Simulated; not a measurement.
# Ag: the cost of one run

Program: an electronic-structure code through its Python package. Level of theory: DFT PBE, plane waves, PAW. These are calculated values, not measurements.

### 1 Starting point

Ag Fm-3m: It takes space group Fm-3m (No. 225, cubic). Conventional cell: a = 4.090 Å, b = 4.090 Å, c = 4.090 Å, α = 90.00°, β = 90.00°, γ = 90.00°. Ag (site symmetry m-3m) is surrounded by 12 Ag at 2.89 Å.

TaAg3 Pm-3m: Symmetry: Pm-3m, No. 221, cubic system. The conventional cell has a = 4.107 Å, b = 4.107 Å, c = 4.107 Å, α = 90.00°, β = 90.00°, γ = 90.00°. Ta (site symmetry m-3m) is surrounded by 12 Ag at 2.90 Å. Ag (site symmetry 4/mmm) has 4 Ta at 2.90 Å and 8 Ag at 2.90 Å as nearest neighbours.

TaAg P4/mmm: The structure is tetragonal, space group P4/mmm (No. 123). The conventional cell has a = 2.917 Å, b = 2.917 Å, c = 4.125 Å, α = 90.00°, β = 90.00°, γ = 90.00°. Ta (site symmetry 4/mmm) is surrounded by 4 Ta at 2.92 Å and 8 Ag at 2.92 Å. Ag (site symmetry 4/mmm) has 8 Ta at 2.92 Å and 4 Ag at 2.92 Å as nearest neighbours.

Ta3Ag Pm-3m: The structure is cubic, space group Pm-3m (No. 221). The conventional cell has a = 4.143 Å, b = 4.143 Å, c = 4.143 Å, α = 90.00°, β = 90.00°, γ = 90.00°. Ta (site symmetry 4/mmm) has 8 Ta at 2.93 Å and 4 Ag at 2.93 Å as nearest neighbours. Ag (site symmetry m-3m) is surrounded by 12 Ta at 2.93 Å.

Ta Fm-3m: The structure is cubic, space group Fm-3m (No. 225). The conventional cell has a = 4.160 Å, b = 4.160 Å, c = 4.160 Å, α = 90.00°, β = 90.00°, γ = 90.00°. Around Ta (site symmetry m-3m) lie 12 Ta at 2.94 Å.

No structure file is read: the coordinates are typed or built in the script.

### 2 Script

ag.py reads:

```python
"""Mixing of Ag and Ta on the fcc lattice, after relaxing cells and atoms."""

from collections import Counter

import dft as az
import numpy as np


def fcc(a_site, a):
    return (
        az.Lattice.fcc(a)
        .space_group(225)
        .atom(a_site, [0, 0, 0])
        .primitive()
    )

A_FIRST, A_LAST = 4.09, 4.16


def compute(name, crystal):
    calc = (
        crystal.calculation()
        .functional("pbe")
        .basis(520)
        .kpoints(spacing=0.33)
        .occupations("cold", width=0.05)
        .band_table()
    )
    calc = calc.relax(force_tolerance=0.02, cell=True)
    return calc.run(threads=1, backend="cpu")


def volume_per_atom(outcome):
    return abs(np.linalg.det(outcome.lattice.cell_ang)) / len(outcome.lattice.sites)


def counts(outcome):
    return Counter(site.symbol for site in outcome.lattice.sites)


def main() -> None:
    # swap the mixed sites of the conventional cell one by one
    phases = {}
    for k in range(4 + 1):
        a = A_FIRST + (A_LAST - A_FIRST) * k / 4
        cell = fcc("Ag", a).conventional().resolved()
        sites = [site.position for site in cell.sites if site.symbol == "Ag"]
        for position in sites[:k]:
            cell = cell.substitution("Ta", at=position, replaces="Ag")
        phases[f"Ag{4 - k}Ta{k}"] = cell.resolved()

    done = {name: compute(name, crystal) for name, crystal in phases.items()}

    # mixing quantities against the straight line between the end members, both on this lattice
    x = {name: counts(o)["Ta"] / (counts(o)["Ag"] + counts(o)["Ta"]) for name, o in done.items()}
    first, last = min(x, key=x.get), max(x, key=x.get)
    energy = {name: o.report["energy_sigma0_ev"] / len(o.lattice.sites) for name, o in done.items()}
    volume = {name: volume_per_atom(o) for name, o in done.items()}
    rows = []
    for name in sorted(done, key=x.get):
        line = lambda table: (1 - x[name]) * table[first] + x[name] * table[last]
        rows.append((name, x[name], 1000 * (energy[name] - line(energy)), volume[name], 100 * (volume[name] / line(volume) - 1)))
    print("| cell | x(Ta) | E_mix (meV/atom) | V (A^3/atom) | excess V (%) |")
    print("| --- | --- | --- | --- | --- |")
    for row in rows:
        print(f"| {row[0]} | {row[1]:.3f} | {row[2]:+.1f} | {row[3]:.3f} | {row[4]:+.2f} |")


if __name__ == "__main__":
    main()
```

### 3 The calls as engine input

The engine receives this input (first run):

```yaml
crystal:
  lattice:
    - [4.09, 0.0, 0.0]
    - [2.5044027042563373e-16, 4.09, 0.0]
    - [2.5044027042563373e-16, 2.5044027042563373e-16, 4.09]
  atoms:
    - { symbol: Ag, position: [0.0, 0.0, 0.0] }
    - { symbol: Ag, position: [0.0, 0.5, 0.5] }
    - { symbol: Ag, position: [0.5, 0.0, 0.5] }
    - { symbol: Ag, position: [0.5, 0.5, 0.0] }
basis:
  ecutwfc: 520.0
kpoints:
  mp_grid:
    kspacing: 0.33
hamiltonian:
  xc: pbe
scf:
  occupations:
    method: cold
    width: 0.05
relax:
  f_tol: 0.02
  cell: {}
output:
  eigenvalues: true
```

### 4 Launch

The run is started by

```console
python ag.py
```

Q: Estimate wall time and peak memory on 1 thread of Intel Xeon Platinum 8259CL at 2.50GHz (Skylake/Cascade Lake), shared host.

About 64 s, with a peak of 0.51 GiB.
